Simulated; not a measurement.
This script makes vertical energies of changing the electron count of CH3FOSn, SMILES C[O][Sn][F] with the program's Python interface.

`ch3fosn.py`
```python
# -*- coding: utf-8 -*-
import dft as az

BASIS_SET = "def2-SVPD"
XC = "PBE"


def energy_of(molecule, charge=0, unpaired=0):
    calc = molecule.calculation().basis(gaussian=BASIS_SET).functional(XC)
    if charge:
        calc = calc.charge(charge)
    if unpaired:
        calc = calc.spin("collinear", total=unpaired)
    report = calc.run(threads=1).report
    if report["published_state_doubts"]:
        print("  doubts:", report["published_state_doubts"])
    return report["free_energy_ev"]

ch3fosn = (
    az.Crystal.molecule()
    .atom("C", [0.3515, 0.7658, 0.0718])
    .atom("O", [0.756, -0.3288, 0.7395])
    .atom("Sn", [-0.7367, -1.6758, 0.6744])
    .atom("F", [-0.9275, -2.2304, -1.1508])
    .atom("H", [0.084, 0.5653, -1.0209])
    .atom("H", [-0.594, 1.2528, 0.5588])
    .atom("H", [1.128, 1.5831, 0.0816])
)

parent = energy_of(ch3fosn, 0, 0)
cation = energy_of(ch3fosn, 1, 1)
print(f"E(N)   = {parent:.5f} eV")
print(f"E(N-1) = {cation:.5f} eV  (1 unpaired)")
print(f"vertical ionisation energy {cation - parent:.3f} eV")
anion = energy_of(ch3fosn, -1, 1)
print(f"E(N+1) = {anion:.5f} eV  (1 unpaired)")
print(f"vertical electron affinity {parent - anion:.3f} eV" + ("" if anion < parent else " (unbound in this basis)"))
print(f"fundamental gap IP - EA = {cation + anion - 2 * parent:.3f} eV")
```

What does it cost to change the electron count at this fixed geometry?

At this unrelaxed geometry removing an electron costs 9.29 eV and adding one releases 0.79 eV.

The output:

```console
$ python ch3fosn.py
E(N)   = -11671.93968 eV
E(N-1) = -11662.65132 eV  (1 unpaired)
vertical ionisation energy 9.288 eV
E(N+1) = -11672.72838 eV  (1 unpaired)
vertical electron affinity 0.789 eV
fundamental gap IP - EA = 8.500 eV
```

Reading the output:
- Total energies depend on the basis set; only differences at equal settings carry meaning.
- The geometry is a force-field or estimated start, not a minimum of this method, and the basis set is short of its limit. All parts are taken at fixed geometry, without zero-point energy. At an unrelaxed start these energies can be a whole eV from those at the minimum, and a small affinity can change sign.
- def2 sets replace the cores of elements past krypton by effective core potentials.
- Wall time of the script: 21 s on 1 thread of Arm Neoverse V1, with other jobs on the host, peak memory 0.26 GiB.
